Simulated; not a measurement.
# HfGe3W2: a trial structure relaxed, part 2 of 4

Where does this trial cell of HfGe3W2 go when cell and atoms are let free?

DFT PBE, scalar-relativistic, plane waves, PAW. Earlier steps stand in the parts before.

### 3 A loose first relaxation

input.yaml

```yaml
crystal:
  lattice:
    - [5.7620873, 0.0, 0.0]
    - [-2.88104365, 4.99011398, 0.0]
    - [0.0, 0.0, 3.61440124]
  atoms:
    - { symbol: Hf, position: [0.0, 0.0, 0.0] }
    - { symbol: Ge, position: [0.5, 0.0, 0.5] }
    - { symbol: Ge, position: [0.5, 0.5, 0.5] }
    - { symbol: Ge, position: [0.0, 0.5, 0.5] }
    - { symbol: W, position: [0.33333333, 0.66666667, 0.0] }
    - { symbol: W, position: [0.66666667, 0.33333333, 0.0] }
basis:
  ecutwfc: 420
kpoints:
  mp_grid: { grid: [3, 3, 6] }
hamiltonian:
  xc: pbe
scf:
  occupations: { method: gaussian, width: 0.1 }
  lower_state_search: "off"
output:
  forces: true
  stress: true
  eigenvalues: true
relax:
  adjacent_minimum: "off"
  f_tol: 0.04
  max_steps: 70
  cell: { stress_tol: 0.4 }
```

Started as:

```console
> dft run input.yaml --threads 1 --pin off --max-ram 2560MiB --backend cpu --events-out ev --progress --plain --runs-dir out
```

Standard output:

```text
Warning: RAYON_NUM_THREADS=1 ignored (pool sized by the plan → 1); use --threads N
Engine: dft, aarch64-unknown-linux-gnu
Pseudopotentials: kind: paw
Pseudopotential: Hf, paw, valence charge 26, recommended cutoff 420 eV (normal), Hf.paw
Pseudopotential: Ge, paw, valence charge 14, recommended cutoff 420 eV (normal), Ge.paw
Pseudopotential: W, paw, valence charge 14, recommended cutoff 420 eV (normal), W.paw
Functional definition: PBE
  parameter kappa = 0.804
  parameter beta = 0.06672455060314922
  exchange = pbe_x(kappa = kappa, mu = beta*pi^2/3)
  correlation = pbe_c(beta = beta)
Crystal: 6 atoms, lattice volume = 103.927 Å³
Basis set: ecut = 420 eV, 2077 PW (Γ), exchange–correlation on 80×80×50 points (8 copies of the dense FFT grid, shifted against one another)
Bands: 58, of which v1, the nominal top of the filled ones, is band 48 counted from 1 (47 counted from 0)
Symmetry: 24 space group operations
Space group: P6/mmm (ITA 191), of the structure as read, at distance tolerance 4.7e-5 Å
k-points: 12 of 54
Non-local potential: Hf, projectors of the file, l = 0: 3, l = 1: 2, l = 2: 2, l = 3: 3
Non-local potential: Ge, projectors of the file, l = 0: 2, l = 1: 2, l = 2: 3, l = 3: 1
Non-local potential: W, projectors of the file, l = 0: 3, l = 1: 2, l = 2: 2, l = 3: 1
PAW form: soft (Blöchl's): semilocal exchange-correlation on the pseudo side does not see the compensation charge
PAW one-centre angular grid: Hf, 590 points (default); XC on 64 Gauss nodes
PAW one-centre angular grid: Ge, 590 points (default); XC on 64 Gauss nodes
PAW one-centre angular grid: W, 590 points (default); XC on 64 Gauss nodes
Initial density: superposition of atomic densities (neutral atoms: chi_scale 0, normalization atom), corrected by the library's trained network
Initial wavefunctions: pseudopotential atomic-orbital guess
Functional: x = pbe(κ = 0.804, μ = 0.2195149727645171), c = pbe(β = 0.06672455060314922)
SCF iter   1: F=—  HF=-49372.331352 eV  |F-HF|=—  |Δ(HF+E_count)|=         —  Δρ=1.06e-2  dr2=2.75e-1  ethr=1.77e-3  ⟨swp⟩=5.3  Hψ=2694  notcnv=0
preconditioner: auto → Kerker (q_TF=auto, 2.692 Å⁻¹)  [metal: Δε(μ)=0.071 eV  Ē_g=18.234 eV  σ=0.100 eV  W_gap=0.35  n_scr=32 (ndim 8)  ℏωp=32.2 eV  f_vac=0.000  D(μ)=5.69/eV (n_scr^D=56)]
SCF iter   2: F=—  HF=-49372.305816 eV  |F-HF|=—  |Δ(HF+E_count)|=   2.55e-2  Δρ=5.61e-3  dr2=8.48e-2  ethr=2.87e-4  ⟨swp⟩=1.0  Hψ=804  notcnv=0
SCF iter   3: F=—  HF=-49372.294830 eV  |F-HF|=—  |Δ(HF+E_count)|=   1.10e-2  Δρ=1.00e-3  dr2=2.65e-3  ethr=8.83e-5  ⟨swp⟩=2.0  Hψ=693  notcnv=0
SCF iter   4: F=—  HF=-49372.294314 eV  |F-HF|=—  |Δ(HF+E_count)|=   5.16e-4  Δρ=5.64e-4  dr2=3.62e-4  ethr=2.76e-6  ⟨swp⟩=2.0  Hψ=1220  notcnv=0
SCF iter   5: F=—  HF=-49372.294024 eV  |F-HF|=—  |Δ(HF+E_count)|=   2.90e-4  Δρ=1.60e-4  dr2=1.66e-5  ethr=3.77e-7  ⟨swp⟩=2.0  Hψ=1217  notcnv=0
SCF iter   6: F=—  HF=-49372.293925 eV  |F-HF|=—  |Δ(HF+E_count)|=   9.93e-5  Δρ=7.21e-5  dr2=3.77e-6  ethr=1.73e-8  ⟨swp⟩=2.0  Hψ=1079  notcnv=0  defer=1
SCF iter   7: F=—  HF=-49372.293923 eV  |F-HF|=—  |Δ(HF+E_count)|=   1.92e-6  Δρ=2.14e-5  dr2=4.06e-7  ethr=3.93e-9  ⟨swp⟩=2.0  Hψ=1216  notcnv=0  defer=1
SCF iter   8: F=-49372.293923 eV  HF=-49372.293923 eV  |F-HF|=2.50e-8  |Δ(HF+E_count)|=   9.14e-8  Δρ=6.86e-6  dr2=3.12e-8  ethr=1.04e-10  ⟨swp⟩=7.9  Hψ=2751  notcnv=0
SCF 1 converged in 8 iterations: F = -49372.293923 eV  dr2 = 3.12e-8
relax step   1: F+E_penalty+E_count = -49372.29392293 eV  Δ(F+E_penalty+E_count) = +0.000e0 eV  max|allowed force component| = 3.932e-17 eV/Å  Δτ_max = 0.0000 Å  P = +13.553 GPa  Ω = 103.927 Å³  (8 SCF iters, dr2 threshold 1.00e-7 eV, accepted)
Crystal: 6 atoms, lattice volume = 108.871 Å³
Basis set: ecut = 420 eV, 2149 PW (Γ), exchange–correlation on 80×80×50 points (8 copies of the dense FFT grid, shifted against one another)
Initial density: handed on by an earlier stage of this run
Initial wavefunctions: those handed on with the density
iter 1 solved again at ethr=1.83e-4 eV; its pass at ethr=3.10e-3 eV (dr2=1.76e-1 eV) is discarded
SCF iter   1: F=—  HF=-49373.090846 eV  |F-HF|=—  |Δ(HF+E_count)|=         —  Δρ=1.03e-2  dr2=1.75e-1  ethr=1.83e-4  ⟨swp⟩=1.2  Hψ=3045  notcnv=0
preconditioner: auto → Kerker (q_TF=auto, 2.672 Å⁻¹)  [metal: Δε(μ)=0.080 eV  Ē_g=18.111 eV  σ=0.100 eV  W_gap=0.38  n_scr=32 (ndim 8)  ℏωp=31.4 eV  f_vac=0.000  D(μ)=5.87/eV (n_scr^D=56)]
SCF iter   2: F=—  HF=-49373.073052 eV  |F-HF|=—  |Δ(HF+E_count)|=   1.78e-2  Δρ=5.43e-3  dr2=5.67e-2  ethr=1.82e-4  ⟨swp⟩=1.0  Hψ=696  notcnv=0
SCF iter   3: F=—  HF=-49373.065020 eV  |F-HF|=—  |Δ(HF+E_count)|=   8.03e-3  Δρ=9.65e-4  dr2=1.22e-3  ethr=5.91e-5  ⟨swp⟩=2.0  Hψ=734  notcnv=0
SCF iter   4: F=—  HF=-49373.064750 eV  |F-HF|=—  |Δ(HF+E_count)|=   2.70e-4  Δρ=6.06e-4  dr2=3.33e-4  ethr=1.27e-6  ⟨swp⟩=2.0  Hψ=1280  notcnv=0
SCF iter   5: F=—  HF=-49373.064451 eV  |F-HF|=—  |Δ(HF+E_count)|=   2.99e-4  Δρ=2.41e-4  dr2=7.54e-5  ethr=3.46e-7  ⟨swp⟩=2.0  Hψ=1157  notcnv=0
SCF iter   6: F=—  HF=-49373.064437 eV  |F-HF|=—  |Δ(HF+E_count)|=   1.44e-5  Δρ=8.17e-5  dr2=5.45e-6  ethr=7.85e-8  ⟨swp⟩=2.0  Hψ=1091  notcnv=0
SCF iter   7: F=—  HF=-49373.064436 eV  |F-HF|=—  |Δ(HF+E_count)|=   4.59e-7  Δρ=4.15e-5  dr2=2.06e-6  ethr=5.68e-9  ⟨swp⟩=2.0  Hψ=1218  notcnv=0
SCF iter   8: F=-49373.064436 eV  HF=-49373.064436 eV  |F-HF|=2.23e-7  |Δ(HF+E_count)|=   3.24e-8  Δρ=1.28e-5  dr2=2.48e-7  ethr=6.25e-10  ⟨swp⟩=3.8  Hψ=2694  notcnv=0
SCF 2 converged in 8 iterations: F = -49373.064436 eV  dr2 = 2.48e-7
relax step   2: F+E_penalty+E_count = -49373.06443617 eV  Δ(F+E_penalty+E_count) = -7.705e-1 eV  max|allowed force component| = 2.544e-17 eV/Å  Δτ_max = 0.0000 Å  P = +2.385 GPa  Ω = 108.871 Å³  energy of the carried Pulay correction = -1.542e-3 eV  (8 SCF iters, dr2 threshold 6.00e-7 eV, accepted)
Crystal: 6 atoms, lattice volume = 108.557 Å³
Basis set: ecut = 420 eV, 2137 PW (Γ), exchange–correlation on 80×80×50 points (8 copies of the dense FFT grid, shifted against one another)
iter 1 solved again at ethr=8.91e-5 eV; its pass at ethr=3.10e-3 eV (dr2=8.56e-2 eV) is discarded
SCF iter   1: F=—  HF=-49373.731566 eV  |F-HF|=—  |Δ(HF+E_count)|=         —  Δρ=7.48e-3  dr2=8.67e-2  ethr=8.91e-5  ⟨swp⟩=1.1  Hψ=3687  notcnv=0
preconditioner: auto → Kerker (q_TF=auto, 2.673 Å⁻¹)  [metal: Δε(μ)=0.103 eV  Ē_g=18.109 eV  σ=0.100 eV  W_gap=0.45  n_scr=32 (ndim 8)  ℏωp=31.5 eV  f_vac=0.000  D(μ)=5.50/eV (n_scr^D=44)]
SCF iter   2: F=—  HF=-49373.719610 eV  |F-HF|=—  |Δ(HF+E_count)|=   1.20e-2  Δρ=4.53e-3  dr2=3.63e-2  ethr=8.91e-5  ⟨swp⟩=1.1  Hψ=697  notcnv=0
SCF iter   3: F=—  HF=-49373.711282 eV  |F-HF|=—  |Δ(HF+E_count)|=   8.33e-3  Δρ=7.64e-4  dr2=7.04e-4  ethr=3.78e-5  ⟨swp⟩=2.0  Hψ=1060  notcnv=0
SCF iter   4: F=—  HF=-49373.710757 eV  |F-HF|=—  |Δ(HF+E_count)|=   5.25e-4  Δρ=5.49e-4  dr2=2.52e-4  ethr=7.33e-7  ⟨swp⟩=3.0  Hψ=1401  notcnv=0
SCF iter   5: F=—  HF=-49373.710782 eV  |F-HF|=—  |Δ(HF+E_count)|=   2.58e-5  Δρ=1.48e-4  dr2=2.53e-5  ethr=2.63e-7  ⟨swp⟩=2.0  Hψ=955  notcnv=0
SCF iter   6: F=—  HF=-49373.710779 eV  |F-HF|=—  |Δ(HF+E_count)|=   3.08e-6  Δρ=3.98e-5  dr2=1.61e-6  ethr=2.63e-8  ⟨swp⟩=2.0  Hψ=1253  notcnv=0
SCF iter   7: F=-49373.710779 eV  HF=-49373.710779 eV  |F-HF|=3.70e-7  |Δ(HF+E_count)|=   4.19e-7  Δρ=2.16e-5  dr2=4.17e-7  ethr=6.25e-10  ⟨swp⟩=7.0  Hψ=3313  notcnv=0
SCF 3 converged in 7 iterations: F = -49373.710779 eV  dr2 = 4.17e-7
relax step   3: F+E_penalty+E_count = -49373.71077856 eV  Δ(F+E_penalty+E_count) = -6.463e-1 eV  max|allowed force component| = 5.860e-17 eV/Å  Δτ_max = 0.0000 Å  P = -0.894 GPa  Ω = 108.557 Å³  energy of the carried Pulay correction = -1.448e-3 eV  (7 SCF iters, dr2 threshold 6.00e-7 eV, accepted)
[... 14 lines left out ...]
relax step   4: F+E_penalty+E_count = -49374.14301570 eV  Δ(F+E_penalty+E_count) = -4.322e-1 eV  max|allowed force component| = 8.635e-17 eV/Å  Δτ_max = 0.0000 Å  P = +0.409 GPa  Ω = 105.518 Å³  energy of the carried Pulay correction = -5.074e-4 eV  (8 SCF iters, dr2 threshold 6.00e-7 eV, accepted)
[... 12 lines left out ...]
relax step   5: F+E_penalty+E_count = -49374.22909979 eV  Δ(F+E_penalty+E_count) = -8.608e-2 eV  max|allowed force component| = 1.665e-16 eV/Å  Δτ_max = 0.0000 Å  P = -1.081 GPa  Ω = 105.344 Å³  energy of the carried Pulay correction = -4.538e-4 eV  (7 SCF iters, dr2 threshold 6.00e-7 eV, accepted)
[... 12 lines left out ...]
relax step   6: F+E_penalty+E_count = -49374.23792306 eV  Δ(F+E_penalty+E_count) = -8.823e-3 eV  max|allowed force component| = 4.163e-17 eV/Å  Δτ_max = 0.0000 Å  P = +0.144 GPa  Ω = 104.823 Å³  energy of the carried Pulay correction = -2.892e-4 eV  (6 SCF iters, dr2 threshold 6.00e-7 eV, accepted)
[... 12 lines left out ...]
relax step   7: F+E_penalty+E_count = -49374.23849796 eV  Δ(F+E_penalty+E_count) = -5.749e-4 eV  max|allowed force component| = 2.930e-17 eV/Å  Δτ_max = 0.0000 Å  P = +0.005 GPa  Ω = 104.851 Å³  energy of the carried Pulay correction = -2.981e-4 eV  (6 SCF iters, dr2 threshold 6.00e-7 eV, accepted)
[... 12 lines left out ...]
relax step   8: F+E_penalty+E_count = -49374.27414805 eV  Δ(F+E_penalty+E_count) = -3.565e-2 eV  max|allowed force component| = 1.079e-17 eV/Å  Δτ_max = 0.0000 Å  P = +0.578 GPa  Ω = 104.851 Å³  stress off target by 1.59e0 GPa  SCF on the basis re-selected at this cell (its energy is not comparable with the rows above)  (7 SCF iters)
[... 13 lines left out ...]
relax step   9: F+E_penalty+E_count = -49374.27700672 eV  Δ(F+E_penalty+E_count) = -2.859e-3 eV  max|allowed force component| = 7.401e-17 eV/Å  Δτ_max = 0.0000 Å  P = -0.047 GPa  Ω = 105.188 Å³  energy of the carried Pulay correction = -8.900e-5 eV  (6 SCF iters, dr2 threshold 6.00e-7 eV, accepted)
iter 1 solved again at ethr=5.08e-9 eV; its pass at ethr=3.10e-3 eV (dr2=4.88e-6 eV) is discarded
SCF iter   1: F=—  HF=-49374.276902 eV  |F-HF|=—  |Δ(HF+E_count)|=         —  Δρ=2.66e-4  dr2=1.59e-6  ethr=5.08e-9  ⟨swp⟩=3.6  Hψ=4664  notcnv=0
preconditioner: auto → Kerker (q_TF=auto, 2.687 Å⁻¹)  [metal: Δε(μ)=0.051 eV  Ē_g=18.178 eV  σ=0.100 eV  W_gap=0.27  n_scr=26 (ndim 8)  ℏωp=32.0 eV  f_vac=0.000  D(μ)=4.09/eV (n_scr^D=26)]
SCF iter   2: F=—  HF=-49374.277023 eV  |F-HF|=—  |Δ(HF+E_count)|=   1.21e-4  Δρ=1.35e-4  dr2=4.10e-7  ethr=1.65e-9  ⟨swp⟩=1.3  Hψ=700  notcnv=0
iter 3 did not close the SCF: its close was put off for the readings that it lacked (scf_convergence_deferred on its scf_iter line)
SCF iter   3: F=-49374.277081 eV  HF=-49374.277081 eV  |F-HF|=2.15e-9  |Δ(HF+E_count)|=   5.72e-5  Δρ=1.51e-6  dr2=2.48e-9  ethr=4.27e-10  ⟨swp⟩=1.6  Hψ=703  notcnv=0
iter 4 did not close the SCF: its close was put off for the readings that it lacked (scf_convergence_deferred on its scf_iter line)
SCF iter   4: F=-49374.277081 eV  HF=-49374.277081 eV  |F-HF|=1.67e-10  |Δ(HF+E_count)|=   1.08e-9  Δρ=8.94e-7  dr2=1.01e-9  ethr=2.59e-12  ⟨swp⟩=2.1  Hψ=1186  notcnv=0
iter 5 did not close the SCF: its close was put off for the readings that it lacked (scf_convergence_deferred on its scf_iter line)
SCF iter   5: F=-49374.277081 eV  HF=-49374.277081 eV  |F-HF|=8.73e-11  |Δ(HF+E_count)|=  3.57e-10  Δρ=4.80e-7  dr2=3.69e-10  ethr=1.05e-12  ⟨swp⟩=2.0  Hψ=1164  notcnv=0
SCF iter   6: F=-49374.277081 eV  HF=-49374.277081 eV  |F-HF|=1.24e-10  |Δ(HF+E_count)|=  1.02e-10  Δρ=1.72e-7  dr2=2.42e-11  ethr=1.00e-12  ⟨swp⟩=2.0  Hψ=2120  notcnv=0
SCF 10 converged in 6 iterations: F = -49374.277081 eV  dr2 = 2.42e-11
relax step  10: F+E_penalty+E_count = -49374.27708058 eV  Δ(F+E_penalty+E_count) = -7.385e-5 eV  max|allowed force component| = 7.401e-17 eV/Å  Δτ_max = 0.0000 Å  P = -0.048 GPa  Ω = 105.188 Å³  stress off target by 1.10e-1 GPa  SCF on the basis re-selected at this cell (its energy is not comparable with the rows above)  (6 SCF iters)
basis re-selected at this cell: Δ(F+E_penalty+E_count) = -7.385e-5 eV, ΔP = -0.001 GPa vs the last step (what re-selecting the basis moved, of the pressure what is left beyond the Pulay correction that the steps carried, after the strain that the cell walked since its last selection, with what the two solves' SCF thresholds leave and, on support functions, any second-order correction that the steps lacked; it is no measure of the basis error at this ecutwfc). This SCF's stress stands 1.10e-1 GPa from its target on what of the cell is left free (relax.cell.stress_tol is 4.00e-1 GPa) and its largest allowed force component is 7.40e-17 eV/Å (relax.f_tol is 4.00e-2 eV/Å): within both
SCF converged after 6 iterations
Free energy (F): -49374.277081 eV
Harris-Foulkes:  -49374.277081 eV  (|F-HF|=1.24e-10)
Internal energy: -49374.256645 eV  (E = F + TS)
E sigma→0 (E₀):  -49374.266863 eV
Entropy (-TS):   -0.020436 eV (-3.406 meV/atom)
Fermi energy:    17.481698 eV
--- Per-component energies (eV) ---
  E_band       = -446.672516
  E_kinetic    = 1661.030352
  E_local      = -12944.745874  (includes V_loc(G=0)·N_el)
  E_nonlocal   = 16.196482
  E_hartree    = 5763.075047
  E_xc         = -1061.236538
  E_vxc        = -938.882327  (∫ρ·V_xc dr)
  E_paw        = -30113.462518  (= ΣΔE_a)
  E_vpaw       = 233.577969  (= ΣTr[D̂ρ^β])
  E_aug_tail   = 0.000904  (compensation charges beyond the density's cutoff)
  E_ewald      = -12695.114501
  E_smearing   = -0.020436  (= −TS)
  E_closure    = -0.000000  (closes the sum)
  Σ components = -49374.277081   (vs F -49374.277081, Δ=0.00e0)
--- Forces (eV/Å), atoms counted from 1 ---
  atom   1  Hf     0.00000000    -0.00000000     0.00000000
  atom   2  Ge    -0.00000000     0.00000000     0.00000000
  atom   3  Ge     0.00000000     0.00000000     0.00000000
  atom   4  Ge     0.00000000    -0.00000000     0.00000000
  atom   5  W     -0.00000000     0.00000000     0.00000000
  atom   6  W      0.00000000    -0.00000000    -0.00000000
  max |Σ_I F_I| component: 2.16e-29 eV/Å
--- Stress (GPa, compression-positive) ---
       -0.109615       0.000000       0.000000
        0.000000      -0.109615       0.000000
        0.000000       0.000000       0.073844
  P = ⅓ Tr σ = -0.0485 GPa (-0.485 kbar)
--- Band table (eV; the first three rows and the last of 12) ---
  k-point 0: bands = ["-56.4062", "-56.3857", "-45.2939", "-20.7927", "-20.7812", "-20.7812", "-20.7461", "-20.5742", "-20.5742", "-14.0762", "-13.8233", "-13.8233", "-7.7934", "-7.7562", "-7.7562", "-7.6090", "-7.5836", "-7.5836", "-7.5766", "-7.5715", "-7.5715", "-7.4964", "-7.4964", "-7.4949", "-7.4761", "-7.4427", "-7.4427", "4.0445", "4.6958", "4.6958", "4.6989", "4.7128", "4.7128", "4.7953", "4.8001", "9.7150", "10.2977", "10.2977", "12.6306", "13.0830", "13.0830", "13.7171", "13.7171", "14.2495", "16.0775", "16.3248", "16.3248", "17.0973", "17.0973", "17.9769", "17.9769", "18.6103", "18.6103", "19.9348", "19.9348", "20.7562", "21.4232", "22.8004"]
  k-point 1: bands = ["-56.4062", "-56.3857", "-45.2939", "-20.7974", "-20.7804", "-20.7804", "-20.7468", "-20.5744", "-20.5744", "-14.0799", "-13.8230", "-13.8230", "-7.7913", "-7.7561", "-7.7561", "-7.6196", "-7.5841", "-7.5841", "-7.5740", "-7.5693", "-7.5693", "-7.4957", "-7.4957", "-7.4951", "-7.4761", "-7.4441", "-7.4441", "4.2875", "4.6963", "4.6963", "4.6994", "4.7123", "4.7123", "4.7954", "4.8002", "10.0483", "10.1191", "10.1191", "11.7030", "12.9536", "12.9536", "13.9207", "13.9207", "14.4585", "16.0668", "16.0668", "16.5726", "17.2377", "17.2377", "18.6542", "18.6542", "18.7917", "18.7917", "19.7680", "19.7680", "19.8973", "21.8845", "22.0044"]
  k-point 2: bands = ["-56.4061", "-56.3857", "-45.2938", "-20.8068", "-20.7787", "-20.7787", "-20.7480", "-20.5749", "-20.5749", "-14.0873", "-13.8225", "-13.8225", "-7.7872", "-7.7561", "-7.7561", "-7.6405", "-7.5851", "-7.5851", "-7.5685", "-7.5651", "-7.5651", "-7.4953", "-7.4942", "-7.4942", "-7.4761", "-7.4467", "-7.4467", "4.6887", "4.6973", "4.6973", "4.7114", "4.7114", "4.7956", "4.8002", "4.9052", "9.8187", "9.8187", "10.1590", "10.8972", "12.7034", "12.7034", "14.2430", "14.2430", "14.8193", "15.8653", "15.8653", "17.4887", "17.4887", "17.6080", "17.6226", "19.0404", "19.0404", "19.4174", "19.4174", "20.3234", "20.3234", "21.2324", "21.6235"]
  k-point 11: bands = ["-56.3959", "-56.3959", "-45.2938", "-20.8008", "-20.7800", "-20.7800", "-20.6780", "-20.6780", "-20.5474", "-14.0912", "-13.8241", "-13.8241", "-7.7292", "-7.6808", "-7.6808", "-7.6131", "-7.6131", "-7.5873", "-7.5859", "-7.5859", "-7.5460", "-7.5166", "-7.5166", "-7.5160", "-7.5160", "-7.5120", "-7.4713", "4.6960", "4.6977", "4.6977", "4.7122", "4.7122", "4.7968", "4.7985", "6.6577", "6.6577", "8.6224", "11.5683", "11.5683", "13.6662", "13.7337", "13.7337", "14.4416", "15.5687", "15.5687", "15.8298", "16.5714", "16.9968", "16.9968", "18.6330", "18.6330", "19.4683", "19.5006", "19.6980", "20.5205", "20.5205", "20.5741", "20.5741"]
--- Relaxed structure (8 steps of the walk, 8 accepted, 2 SCFs on fresh bases) ---
  F+E_penalty+E_count = -49374.27708058 eV   max|allowed force component| = 7.401e-17 eV/Å   (the final SCF, on the basis selected at the relaxed cell)
  cell:  # Å, volume = 105.1876 Å³
    - [5.3146653791839595, 4.720718397813948e-34, -1.1949311078371395e-17]
    - [-2.6573326895919798, 4.602635230986966, 5.974655539185698e-18]
    - [-7.495479074312242e-18, 7.156181963820918e-34, 4.300136529051193]
  atoms:
    - { symbol: Hf, position: [-2.372735108814606e-34, -1.2382533270024107e-34, 2.081441252842944e-37] }
    - { symbol: Ge, position: [0.5, 4.824363611697729e-36, 0.49999999999999994] }
    - { symbol: Ge, position: [0.5, 0.5, 0.49999999999999994] }
    - { symbol: Ge, position: [7.051694264393306e-19, 0.5, 0.49999999999999994] }
    - { symbol: W, position: [0.33333333333333326, 0.6666666666666665, -2.8009246833582666e-34] }
    - { symbol: W, position: [0.6666666666666666, 0.33333333333333326, 1.925929944387236e-34] }
```

Wall time 60 s (1 thread of Arm Neoverse V1, shared host); peak memory 0.4 GiB.

The steps of the relaxation:

```csv
step,E - E(step 1) (eV/cell),largest force component (eV/Å),pressure (GPa),volume (Å³)
1,0.0000,0.0000,13.55,103.93
2,-0.7705,0.0000,2.39,108.87
3,-1.4169,0.0000,-0.89,108.56
4,-1.8491,0.0000,0.41,105.52
5,-1.9352,0.0000,-1.08,105.34
6,-1.9440,0.0000,0.14,104.82
7,-1.9446,0.0000,0.01,104.85
8,-1.9802,0.0000,0.58,104.85
9,-1.9831,0.0000,-0.05,105.19
10,-1.9832,0.0000,-0.05,105.19
```

Step 1 is the start. Steps 8, 10 each repeat the geometry before them on a plane-wave basis chosen anew, so the energy can jump there without any move.

|  | before | after | change |
| --- | --- | --- | --- |
| a (Å) | 5.762 | 5.315 | -7.8 % |
| b (Å) | 5.762 | 5.315 | -7.8 % |
| c (Å) | 3.614 | 4.300 | +19.0 % |
| volume (Å³/atom) | 17.32 | 17.53 | +1.2 % |
| shortest distance (Å) | 2.456 | 2.641 | +7.5 % |
| space group (0.01 Å) | P6/mmm | P6/mmm | same |

Forces and stress were held to the start's 24 operations: a distortion of lower symmetry was not tested.

### 4 Coarse relaxation, continued

The end of the coarse run is made exact in the group found at a tolerance of 0.06 Å and reduced to its primitive cell.

input.yaml

```yaml
crystal:
  lattice:
    - [5.3146653792, 0.0, 0.0]
    - [-2.6573326896, 4.602635231, 0.0]
    - [0.0, 0.0, 4.3001365291]
  atoms:
    - { symbol: Hf, position: [0.0, 0.0, 0.0] }
    - { symbol: Ge, position: [0.5, 0.0, 0.5] }
    - { symbol: Ge, position: [0.5, 0.5, 0.5] }
    - { symbol: Ge, position: [0.0, 0.5, 0.5] }
    - { symbol: W, position: [0.3333333333, 0.6666666667, 0.0] }
    - { symbol: W, position: [0.6666666667, 0.3333333333, 0.0] }
basis:
  ecutwfc: 420
kpoints:
  mp_grid: { grid: [6, 6, 4] }
hamiltonian:
  xc: pbe
scf:
  occupations: { method: gaussian, width: 0.1 }
  lower_state_search: "off"
output:
  forces: true
  stress: true
  eigenvalues: true
relax:
  adjacent_minimum: "off"
  f_tol: 0.04
  max_steps: 70
  cell: { stress_tol: 0.4 }
```

Started as:

```console
> dft run input.yaml --threads 1 --pin off --max-ram 2560MiB --backend cpu --events-out ev --progress --plain --runs-dir out
```

Standard output, cut to the lines that bear on the results:

```text
[...]
relax step   4: F+E_penalty+E_count = -49374.26689870 eV  Δ(F+E_penalty+E_count) = -4.698e-6 eV  max|allowed force component| = 2.282e-16 eV/Å  Δτ_max = 0.0000 Å  P = -0.106 GPa  Ω = 104.976 Å³  stress off target by 1.37e-1 GPa  SCF on the basis re-selected at this cell (its energy is not [...]
SCF converged after 6 iterations
Free energy (F): -49374.266899 eV
[...]
E sigma→0 (E₀):  -49374.256655 eV
[...]
  atoms:
    - { symbol: Hf, position: [5.605286819676915e-35, 6.429167126995593e-35, 0.0] }
    - { symbol: Ge, position: [0.49999999999999994, 9.349534567732571e-35, 0.5000000000000001] }
    - { symbol: Ge, position: [0.5, 0.5000000000000001, 0.5000000000000001] }
    - { symbol: Ge, position: [8.326672684688674e-17, 0.5000000000000001, 0.5000000000000001] }
    - { symbol: W, position: [0.3333333333333333, 0.6666666666666667, -5.345529420184391e-51] }
    - { symbol: W, position: [0.6666666666666667, 0.33333333333333337, 0.0] }
```

It took 38 s on 1 thread of Arm Neoverse V1, shared host; peak memory 0.45 GiB.

(Part 2 of 4 ends here.)
